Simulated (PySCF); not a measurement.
# C₅H₁₂OSi: runs on many settings

Aim: see how C₅H₁₂OSi (`C=CC[C@@H](C)O[SiH3]`) answers to the choice of functional, basis, grid and SCF options, and what happens with inputs that are wrong on purpose.

The runs use PySCF 2.14.0, with density-fitted response routines of our own; the level of theory stands in each step. All values are computed, except where a source is named. Atoms count from 0, in the outputs and in this text.

### Step 1. Starting geometry

19 atoms, charge 0, multiplicity 1; geometry from: GFN2-xTB.

Bonds of the start (Å): C0–C1 1.32, C1–C2 1.49, C2–C3 1.54, C3–C4 1.53, C3–O5 1.40, O5–Si6 1.61, C0–H7 1.08, C0–H8 1.08, C1–H9 1.08, C2–H10 1.09, C2–H11 1.09, C3–H12 1.10, C4–H13 1.09, C4–H14 1.09, C4–H15 1.09, Si6–H16 1.47, Si6–H17 1.47, Si6–H18 1.45.

### Step 2. Ultraviolet spectrum: LC-wPBE/def2-SVPD

Job settings and geometry (Å):

```
{"job": {"kind": "uv", "xc": "LC-wPBE", "basis": "def2-SVPD", "nstates": 12, "ntriplets": 0, "tda": true, "scf": {"damp": 0.1}}, "charge": 0, "multiplicity": 1}
C      2.380104     1.773933    -0.338719
C      1.499324     1.092851     0.369181
C      1.215085    -0.363014     0.185455
C     -0.231528    -0.583763    -0.286918
C     -0.484373    -2.045776    -0.644820
O     -1.101903    -0.204471     0.744725
Si    -2.447129     0.687031     0.710106
H      2.547613     2.826243    -0.184981
H      2.981566     1.303111    -1.099738
H      0.901814     1.582722     1.126014
H      1.898885    -0.793146    -0.547563
H      1.337775    -0.885457     1.137352
H     -0.409370     0.040741    -1.174108
H     -1.513645    -2.169861    -0.973228
H      0.183046    -2.363660    -1.441223
H     -0.322592    -2.670947     0.230105
H     -2.180345     2.034152     0.193835
H     -3.484147     0.087476    -0.137468
H     -2.779983     0.661085     2.124530
```

Method: TDA LC-wPBE/def2-SVPD, vertical, gas phase, core orbitals frozen in the response.

Launch:

```bash
$ OMP_NUM_THREADS=1 python probes_run.py task.json out
```

One launch serves the whole session: the jobs run in the order shown.

Standard output:

```text
damping 0.10 in the first 6 cycles
final grid: 143640 points
cycle   1  E = -561.8378084608  dE =  9.590e-01  |g| = 6.701e-01  |ddm| = 7.931e+00
cycle   2  E = -561.8715724733  dE = -3.376e-02  |g| = 5.953e-01  |ddm| = 2.540e+00
cycle   3  E = -561.8841487684  dE = -1.258e-02  |g| = 5.479e-01  |ddm| = 1.905e+00
cycle   4  E = -561.8888945748  dE = -4.746e-03  |g| = 5.139e-01  |ddm| = 1.611e+00
cycle   5  E = -561.8961390526  dE = -7.244e-03  |g| = 4.796e-01  |ddm| = 1.520e+00
cycle   6  E = -561.8804387860  dE =  1.570e-02  |g| = 5.580e-01  |ddm| = 1.562e+00
cycle   7  E = -561.8666722548  dE =  1.377e-02  |g| = 6.363e-01  |ddm| = 1.807e+00
cycle   8  E = -561.9349194342  dE = -6.825e-02  |g| = 1.025e-02  |ddm| = 9.825e-01
cycle   9  E = -561.9349400582  dE = -2.062e-05  |g| = 3.082e-03  |ddm| = 3.323e-02
cycle  10  E = -561.9349423703  dE = -2.312e-06  |g| = 8.883e-04  |ddm| = 6.538e-03
cycle  11  E = -561.9349426398  dE = -2.695e-07  |g| = 2.231e-04  |ddm| = 3.425e-03
cycle  12  E = -561.9349426578  dE = -1.793e-08  |g| = 6.639e-05  |ddm| = 8.930e-04
cycle  13  E = -561.9349426595  dE = -1.686e-09  |g| = 1.372e-05  |ddm| = 2.702e-04
cycle  14  E = -561.9349426596  dE = -9.732e-11  |g| = 4.024e-06  |ddm| = 6.589e-05
converged SCF energy = -561.9349426596

Static polarisability (au): isotropic 88.384, principal 75.036 87.284 102.832

Singlet excitations
state   eV       nm        f      main configurations
  1   7.5385    164.5   0.00506   H-1->L 0.36, H->L 0.22, H-1->L+1 0.13
  2   8.0231    154.5   0.46633   H->L+2 0.73
  3   8.0858    153.3   0.08106   H->L 0.26, H->L+4 0.23, H->L+3 0.21
  4   8.2482    150.3   0.01984   H-2->L 0.41, H-2->L+1 0.12, H-3->L+2 0.12
  5   8.2785    149.8   0.14277   H-3->L+2 0.32, H-1->L+2 0.14, H-2->L 0.10
  6   8.6342    143.6   0.00442   H->L+3 0.32, H->L+5 0.31
  7   8.7854    141.1   0.02767   H-1->L+1 0.31, H->L+1 0.10, H-1->L 0.09
  8   8.8346    140.3   0.01133   H-1->L+5 0.28, H->L+3 0.09
  9   9.1013    136.2   0.02957   H->L+4 0.16, H->L 0.13, H-4->L 0.10
 10   9.1517    135.5   0.01064   H->L+5 0.12, H->L+7 0.10
 11   9.1753    135.1   0.01212   H-1->L+2 0.21, H-5->L+2 0.20, H->L+5 0.09
 12   9.3129    133.1   0.02548   H-1->L+6 0.16
```

It took 78 s on 1 thread of Arm Neoverse V2, shared host; peak memory 1 GiB.

The orbitals next to the gap, with their largest atomic shares:

| orbital | eV | atoms |
| --- | --- | --- |
| HOMO−3 | -12.26 | C1 18 %, C2 15 %, C0 11 % |
| HOMO−2 | -11.42 | O5 41 %, C3 12 %, Si6 12 % |
| HOMO−1 | -10.90 | O5 38 %, Si6 11 %, C1 8 % |
| HOMO | -10.14 | C0 32 %, C1 27 %, C2 8 % |
| LUMO | 2.24 | Si6 31 %, C4 9 %, C0 7 % |
| LUMO+1 | 2.33 | Si6 57 %, H16 12 %, H17 12 % |
| LUMO+2 | 2.69 | C1 30 %, C0 29 %, H8 8 % |

With each of the 12 states as a Gaussian band of 0.4 eV half-width at 1/e, the curve within the window shown has maxima at 153 nm (ε 27,000) L/(mol cm). Beyond the last state computed it falls off for lack of states. The curve at chosen wavelengths:

nm, ε (L/mol/cm) and a bar:
```
      129       1110 #
      131       2037 ##
      133       2998 ###
      135       3690 ####
      137       4012 ####
      139       4202 #####
      141       4794 #####
      143       6468 #######
      145       9749 ###########
      147      14594 ################
      149      20113 ######################
      151      24761 ###########################
      153      27019 ##############################
      154      26981 ##############################
      156      24651 ###########################
      158      20139 ######################
      160      14813 ################
      162       9885 ###########
      164       6038 #######
      166       3411 ####
      168       1803 ##
      170        905 #
      172        438 
      174        207 
      176         97 
      178         45
```

Leading natural transition orbitals of singlet state 2: the hole lies on C0, C1 about 28 % each; C2, C3 about 7 % each; the particle on C1 29 %; C0 22 %; H7, H8 about 12 % each.

Leading natural transition orbitals of singlet state 1: the hole lies on O5 42 %; H16, H17 about 19 % each; the particle on H16, H17 about 19 % each; Si6 17 %; H18 14 %.

Further results of this job:

| property | computed |
| --- | --- |
| dipole moment (D) | 1.04 |
| polarisability (Å³) | 13.10 |
| HOMO–LUMO gap (eV) | 12.38 |
| −ε(HOMO) (eV) | 10.14 |

Orbitals, density, ELF and potential are computed afterwards from the orbital file.

Frontier orbitals at LC-wPBE/def2-SVPD, with the share of their density that lies nearest to each atom:

| orbital | energy (eV) | lies on |
| --- | --- | --- |
| HOMO | -10.14 | C0 32 %; C1 25 %; O5 8 % |
| LUMO | 2.24 | H16, H17, H18 about 12 % each; H12, H13 about 9 % each; Si6 7 % |

ELF in a plane through or near 6 of the atoms.

Values, 10 rows by 14 columns:
```
0.00 0.00 0.00 0.00 0.00 0.00 0.00 0.00 0.00 0.00 0.00 0.00 0.00 0.00
0.00 0.00 0.00 0.00 0.00 0.00 0.00 0.02 0.18 0.04 0.00 0.00 0.00 0.00
0.00 0.00 0.01 0.08 0.00 0.00 0.00 0.69 0.98 0.58 0.07 0.01 0.00 0.00
0.00 0.01 0.94 0.99 0.11 0.30 0.08 0.04 0.52 0.86 0.32 0.51 0.03 0.00
0.00 0.01 0.34 0.72 0.78 0.58 0.13 0.13 0.74 0.25 0.84 0.91 0.05 0.00
0.00 0.00 0.43 0.92 0.22 0.56 0.62 0.18 0.49 0.10 0.01 0.02 0.00 0.00
0.00 0.00 0.07 0.21 0.23 0.99 0.52 0.62 0.72 0.86 0.81 0.00 0.00 0.00
0.00 0.00 0.00 0.00 0.35 0.89 0.02 0.87 0.71 0.56 0.48 0.00 0.00 0.00
0.00 0.00 0.00 0.00 0.00 0.00 0.01 0.53 0.29 0.02 0.00 0.00 0.00 0.00
0.00 0.00 0.00 0.00 0.00 0.00 0.00 0.00 0.00 0.00 0.00 0.00 0.00 0.00
```
The map spans 12.1 Å across and 10.4 Å up, centred on the molecule. Atoms in the plane (x, y in Å): C0 (-2.9, 0.6), C3 (0.4, -0.5), C4 (1.2, -1.8), Si6 (2.0, 1.7), H7 (-3.5, 1.5), H10 (-1.5, -1.5).

On the surface of density 0.002 e/bohr³ the electrostatic potential runs from -1.00 V near O5 to 1.02 V near H12.

### Step 3. NMR shieldings: HCTH407/cc-pCVDZ

Settings changed since step 2:

```diff
@@ -1,2 +1,2 @@
-{"job": {"kind": "uv", "xc": "LC-wPBE", "basis": "def2-SVPD", "nstates": 12, "ntriplets": 0, "tda": true, "scf": {"damp": 0.1}}, "charge": 0, "multiplicity": 1}
+{"job": {"kind": "nmr", "xc": "HCTH407", "basis": "cc-pCVDZ", "pop": true, "scf": {"diis": false, "guess": "1e", "max_cycle": 55}}, "charge": 0, "multiplicity": 1}
 C      2.380104     1.773933    -0.338719
```

Level: HCTH407/cc-pCVDZ.

Standard output:

```text
KeyError: 'Element h (Z=1) not found in basis cc-pCVDZ version 0'
```

Run time: 0.02 s. Hardware: 1 thread of Arm Neoverse V2, shared host.

Diagnosis: The basis cc-pCVDZ has no functions for an element of the molecule, so the input was refused before any integral. Cure: choose a basis that covers all elements.

### Step 4. Indirect couplings: PBE0/def2-SVP

Settings changed since step 3:

```diff
@@ -1,2 +1,2 @@
-{"job": {"kind": "nmr", "xc": "HCTH407", "basis": "cc-pCVDZ", "pop": true, "scf": {"diis": false, "guess": "1e", "max_cycle": 55}}, "charge": 0, "multiplicity": 1}
+{"job": {"kind": "j", "xc": "PBE0", "basis": "def2-SVP", "scf": {"max_cycle": 85}}, "charge": 0, "multiplicity": 1}
 C      2.380104     1.773933    -0.338719
```

With the program's defaults for keys left out, this is: PBE0/def2-SVP indirect spin-spin coupling, non-relativistic, gas phase.

Standard output:

```text
final grid: 143640 points
cycle   1  E = -561.6261142542  dE =  6.401e-01  |g| = 6.876e-01  |ddm| = 4.195e+00
cycle   2  E = -561.5105727718  dE =  1.155e-01  |g| = 1.037e+00  |ddm| = 1.781e+00
cycle   3  E = -561.7225996988  dE = -2.120e-01  |g| = 1.132e-01  |ddm| = 1.216e+00
cycle   4  E = -561.7251888413  dE = -2.589e-03  |g| = 3.439e-02  |ddm| = 1.382e-01
cycle   5  E = -561.7254696090  dE = -2.808e-04  |g| = 9.646e-03  |ddm| = 3.864e-02
cycle   6  E = -561.7254905165  dE = -2.091e-05  |g| = 3.745e-03  |ddm| = 1.222e-02
cycle   7  E = -561.7254941421  dE = -3.626e-06  |g| = 4.395e-04  |ddm| = 3.812e-03
cycle   8  E = -561.7254941855  dE = -4.342e-08  |g| = 1.570e-04  |ddm| = 6.020e-04
cycle   9  E = -561.7254941914  dE = -5.922e-09  |g| = 2.482e-05  |ddm| = 1.721e-04
cycle  10  E = -561.7254941915  dE = -1.319e-10  |g| = 8.925e-06  |ddm| = 3.352e-05
converged SCF energy = -561.7254941915

Indirect spin-spin couplings (Hz)
  i      j    bonds     total        FC       PSO       DSO        SD
  0 C    1 C    1    197.323   206.114    -8.942     0.152         -
  0 C    2 C    2     -2.387    -2.067    -0.287    -0.033         -
  0 C    3 C    3      9.271     9.197     0.097    -0.023         -
  0 C    5 O    4      0.339     0.348    -0.029     0.019         -
  0 C    6 Si   5     -0.221    -0.225    -0.023     0.026     0.001
  0 C    7 H    1    216.449   215.668     0.161     0.620         -
  0 C    8 H    1    209.618   208.801     0.157     0.660         -
  0 C    9 H    2     -5.806    -4.066    -1.232    -0.508         -
  0 C   10 H    3      6.579     6.849    -0.313     0.043         -
  0 C   11 H    3      9.702     9.915     0.172    -0.384         -
  0 C   12 H    4     -0.468    -0.517    -0.002     0.051         -
  0 C   13 H    5      0.222     0.282     0.166    -0.227         -
  0 C   16 H    6      0.161     0.117     0.024     0.020         -
  1 C    2 C    1    101.420   102.444    -1.267     0.243         -
  1 C    3 C    2    -10.030    -9.944    -0.155     0.070         -
  1 C    4 C    3      6.553     6.567     0.038    -0.052         -
  1 C    5 O    3     -1.665    -1.687     0.056    -0.033         -
  1 C    6 Si   4      0.211     0.214    -0.011     0.004     0.005
  1 C    7 H    2     -6.415    -4.552    -1.343    -0.521         -
  1 C    8 H    2     -9.029    -7.067    -1.469    -0.493         -
  1 C    9 H    1    213.545   212.725    -0.146     0.965         -
  1 C   10 H    2     -7.585    -7.279    -0.221    -0.086         -
  1 C   11 H    2    -12.161   -12.114    -0.018    -0.029         -
  1 C   12 H    3      3.341     3.124    -0.024     0.242         -
  1 C   13 H    4      1.542     1.611     0.203    -0.273         -
  1 C   15 H    4     -0.250    -0.192     0.141    -0.199         -
  1 C   17 H    5     -0.196    -0.081     0.087    -0.202         -
  2 C    3 C    1     90.466    90.800    -0.624     0.289         -
  2 C    4 C    2      1.013     1.153    -0.168     0.028         -
  2 C    5 O    2     -9.351    -9.469     0.153    -0.036         -
  2 C    6 Si   3     -3.101    -3.080    -0.071     0.047     0.003
  2 C    7 H    3     12.858    13.080     0.223    -0.445         -
  2 C    8 H    3      8.585     8.683    -0.143     0.045         -
  2 C    9 H    2      0.817     0.935     0.003    -0.122         -
  2 C   10 H    1    163.285   161.659     0.608     1.018         -
  2 C   11 H    1    164.786   163.195     0.563     1.029         -
  2 C   12 H    2     -3.708    -3.743    -0.018     0.053         -
  2 C   13 H    3      9.873    10.003     0.255    -0.385         -
  2 C   14 H    3      1.166     1.097    -0.022     0.091         -
  2 C   15 H    3      3.498     3.445    -0.045     0.099         -
  2 C   17 H    4      0.540     0.660     0.152    -0.272         -
  2 C   18 H    4     -0.339    -0.247     0.111    -0.203         -
  3 C    4 C    1     90.330    90.688    -0.610     0.253         -
  3 C    5 O    1      6.854     7.914    -0.876    -0.184         -
  3 C    6 Si   2      3.528     3.306     0.228     0.044    -0.050
  3 C    7 H    4     -2.573    -2.514     0.146    -0.204         -
  3 C    8 H    4     -2.559    -2.563     0.046    -0.042         -
  3 C    9 H    3      2.874     2.835    -0.059     0.099         -
  3 C   10 H    2     -2.827    -2.948     0.019     0.101         -
  3 C   11 H    2    -11.593   -11.678    -0.025     0.111         -
  3 C   12 H    1    176.705   175.561    -0.195     1.340         -
  3 C   13 H    2     -7.955    -7.957    -0.022     0.024         -
  3 C   14 H    2     -2.782    -2.881     0.084     0.015         -
  3 C   15 H    2     -9.106    -9.121    -0.013     0.028         -
  3 C   16 H    3      0.346     0.422    -0.017    -0.060         -
  3 C   17 H    3      0.096     0.176     0.002    -0.082         -
  3 C   18 H    3      7.677     7.984     0.148    -0.454         -
  4 C    5 O    2     -7.259    -7.471     0.235    -0.022         -
  4 C    6 Si   3     -0.594    -0.574    -0.064     0.036     0.008
  4 C    7 H    5      0.280     0.340     0.173    -0.233         -
  4 C    9 H    4     -0.252    -0.189     0.200    -0.263         -
  4 C   10 H    3      1.628     1.544    -0.033     0.117         -
  4 C   11 H    3      2.357     2.325    -0.004     0.036         -
  4 C   12 H    2     -3.135    -3.099     0.019    -0.055         -
  4 C   13 H    1    169.895   168.307     0.829     0.759         -
  4 C   14 H    1    162.382   160.782     0.866     0.733         -
  4 C   15 H    1    166.944   165.421     0.754     0.769         -
  4 C   18 H    4     -0.426    -0.309     0.133    -0.250         -
  5 O    6 Si   1    -13.325    -8.509    -5.042     0.059     0.167
  5 O    8 H    5     -0.274    -0.289    -0.082     0.098         -
  5 O   10 H    3    -10.096   -10.234    -0.061     0.199         -
  5 O   11 H    3     -3.363    -3.185    -0.033    -0.146         -
  5 O   12 H    2     -1.217    -0.692    -0.518    -0.006         -
  5 O   13 H    3     -1.776    -1.659    -0.046    -0.071         -
  5 O   14 H    3    -10.205   -10.371    -0.049     0.215         -
  5 O   15 H    3     -1.893    -1.778    -0.025    -0.090         -
  5 O   16 H    2     -5.531    -5.699     0.007     0.161         -
  5 O   17 H    2     -5.781    -5.926    -0.027     0.172         -
  5 O   18 H    2    -18.289   -18.260    -0.046     0.017         -
  6 Si   9 H    5     -0.206    -0.203     0.069    -0.096     0.024
  6 Si  10 H    4     -1.032    -1.053    -0.216     0.265    -0.028
  6 Si  11 H    4      0.294     0.332    -0.189     0.202    -0.051
  6 Si  12 H    3     -3.614    -3.632     0.040    -0.033     0.011
  6 Si  15 H    4      0.154     0.162    -0.167     0.181    -0.023
  6 Si  16 H    1   -174.660  -175.107     0.914    -0.282    -0.185
  6 Si  17 H    1   -173.054  -173.517     0.918    -0.276    -0.179
  6 Si  18 H    1   -198.321  -198.858     1.058    -0.279    -0.241
  7 H    8 H    2     -3.630    -2.855     2.680    -3.455         -
  7 H    9 H    3      8.234     8.698     0.110    -0.574         -
  7 H   10 H    4     -0.847    -0.228     0.988    -1.607         -
  7 H   11 H    4     -2.472    -1.937     1.044    -1.579         -
  7 H   13 H    6     -0.218     0.057     0.618    -0.893         -
  7 H   14 H    6     -0.256    -0.016     0.521    -0.761         -
  7 H   15 H    6     -0.250     0.035     0.648    -0.934         -
  7 H   17 H    7     -0.359    -0.014     0.321    -0.666         -
  7 H   18 H    7     -0.234    -0.004     0.245    -0.476         -
  8 H    9 H    3     11.455    13.000     1.650    -3.195         -
  8 H   11 H    4     -2.662    -2.273     0.755    -1.144         -
  8 H   12 H    5      0.207     0.103    -0.161     0.264         -
  8 H   13 H    6     -0.205    -0.014     0.495    -0.686         -
  8 H   17 H    7     -0.322    -0.018     0.359    -0.662         -
  8 H   18 H    7     -0.362    -0.004     0.450    -0.807         -
  9 H   10 H    3      6.827     7.738     1.777    -2.688         -
  9 H   11 H    3      3.179     3.081     0.253    -0.155         -
  9 H   12 H    4     -0.165    -0.224     0.165    -0.106         -
  9 H   13 H    5     -0.342    -0.034     0.782    -1.090         -
  9 H   14 H    5     -0.283     0.033     0.841    -1.157         -
  9 H   15 H    5     -0.193     0.003     0.589    -0.785         -
  9 H   16 H    6      0.693     0.128    -0.731     1.296         -
  9 H   17 H    6     -0.668     0.021     0.271    -0.960         -
 10 H   11 H    2    -12.788   -12.506     1.608    -1.890         -
 10 H   12 H    3      0.582     0.475     0.216    -0.110         -
 10 H   14 H    4      0.810     0.270    -1.111     1.651         -
 10 H   15 H    4     -0.249    -0.250     0.139    -0.139         -
 10 H   16 H    5     -0.335    -0.053     0.582    -0.864         -
 10 H   17 H    5     -0.243     0.159     0.619    -1.020         -
 10 H   18 H    5     -0.424     0.074     0.726    -1.225         -
 11 H   12 H    3      6.708     7.485     1.755    -2.531         -
 11 H   13 H    4     -0.799    -0.401     1.054    -1.452         -
 11 H   14 H    4     -0.306    -0.178     0.444    -0.572         -
 11 H   15 H    4      0.317    -0.198    -0.931     1.446         -
 11 H   16 H    5     -0.404    -0.051     0.525    -0.878         -
 11 H   17 H    5     -0.430     0.108     0.605    -1.143         -
 11 H   18 H    5     -0.175    -0.014     0.175    -0.336         -
 12 H   13 H    3      2.947     2.835     0.134    -0.023         -
 12 H   14 H    3      1.015     0.926     0.170    -0.081         -
 12 H   15 H    3      7.897     8.719     1.790    -2.612         -
 12 H   16 H    4      0.549     0.163    -0.621     1.007         -
 12 H   18 H    4     -1.542    -0.365     0.701    -1.879         -
 13 H   14 H    2    -12.646   -12.203     2.033    -2.477         -
 13 H   15 H    2    -12.633   -12.267     1.946    -2.312         -
 13 H   16 H    5     -0.539    -0.021     0.261    -0.778         -
 13 H   17 H    5      0.607     0.022    -0.783     1.368         -
 13 H   18 H    5     -0.487     0.030     0.241    -0.758         -
 14 H   15 H    2    -12.696   -12.243     2.007    -2.460         -
 14 H   16 H    5     -0.345     0.052     0.585    -0.982         -
 14 H   17 H    5     -0.289    -0.117     0.492    -0.664         -
 14 H   18 H    5     -0.496     0.066     0.737    -1.299         -
 15 H   16 H    5     -0.529     0.104     0.681    -1.314         -
 15 H   17 H    5     -0.171    -0.023     0.309    -0.457         -
 15 H   18 H    5     -0.252     0.011     0.249    -0.512         -
 16 H   17 H    2      8.849    10.253     0.396    -1.800         -
 16 H   18 H    2      4.806     6.668     0.483    -2.345         -
 17 H   18 H    2      4.882     6.721     0.491    -2.329         -
```

Run time: 36 s. Hardware: 1 thread of Arm Neoverse V2, shared host; peak memory 1 GiB.

The cap on cycles was not reached: the SCF converged in 10 cycles.

This basis has no tight s functions, so the Fermi-contact terms are rough.

Couplings of 1 Hz or more over one to four bonds, nine at most for each number, with means over like pairs (isotopes 13C, 1H, 17O, 29Si):

| pair | bonds | J (Hz) | Fermi contact (Hz) | dihedral (°) |
| --- | --- | --- | --- | --- |
| C0–H7 | 1 | 216.4 | 215.7 | – |
| C1–H9 | 1 | 213.5 | 212.7 | – |
| C0–H8 | 1 | 209.6 | 208.8 | – |
| C0–C1 | 1 | 197.3 | 206.1 | – |
| Si6–H16 | 1 | -182.0 | -182.5 | – |
| C3–H12 | 1 | 176.7 | 175.6 | – |
| C4–H13 | 1 | 166.4 | 164.8 | – |
| C2–H11 | 1 | 164.8 | 163.2 | – |
| C2–H10 | 1 | 163.3 | 161.7 | – |
| H10–H11 | 2 | -12.8 | -12.5 | – |
| H13–H14 | 2 | -12.7 | -12.2 | – |
| C1–H11 | 2 | -12.2 | -12.1 | – |
| C3–H11 | 2 | -11.6 | -11.7 | – |
| C1–C3 | 2 | -10.0 | -9.9 | – |
| O5–H16 | 2 | -9.9 | -10.0 | – |
| C2–O5 | 2 | -9.4 | -9.5 | – |
| C1–H8 | 2 | -9.0 | -7.1 | – |
| C1–H10 | 2 | -7.6 | -7.3 | – |
| C2–H7 | 3 | 12.9 | 13.1 | 179 |
| H8–H9 | 3 | 11.5 | 13.0 | -180 |
| O5–H10 | 3 | -10.1 | -10.2 | 172 |
| C0–H11 | 3 | 9.7 | 9.9 | 125 |
| C0–C3 | 3 | 9.3 | 9.2 | -116 |
| C2–H8 | 3 | 8.6 | 8.7 | -1 |
| H7–H9 | 3 | 8.2 | 8.7 | 1 |
| H9–H10 | 3 | 6.8 | 7.7 | -176 |
| H11–H12 | 3 | 6.7 | 7.5 | 173 |
| H8–H11 | 4 | -2.7 | -2.3 | – |
| C3–H7 | 4 | -2.6 | -2.5 | – |
| C3–H8 | 4 | -2.6 | -2.6 | – |
| H7–H11 | 4 | -2.5 | -1.9 | – |
| Si6–H10 | 4 | -1.0 | -1.1 | – |

Means hide unlike values in this fixed geometry: O5–H16 from -18.3 to -5.5 Hz. They hold only if the pairs exchange fast.

The spin-dipole term was solved for some atoms only; pairs without it lack that part.

The response was solved for the nuclei of C, H, Si alone, so couplings that need other nuclei can be missing.

Quadrupole couplings from the field gradients of the same density:

| atom | isotope | eQq/h (MHz) | η |
| --- | --- | --- | --- |
| O5 | 17O | -9.326 | 0.33 |

(Part 1 of 2 ends here.)
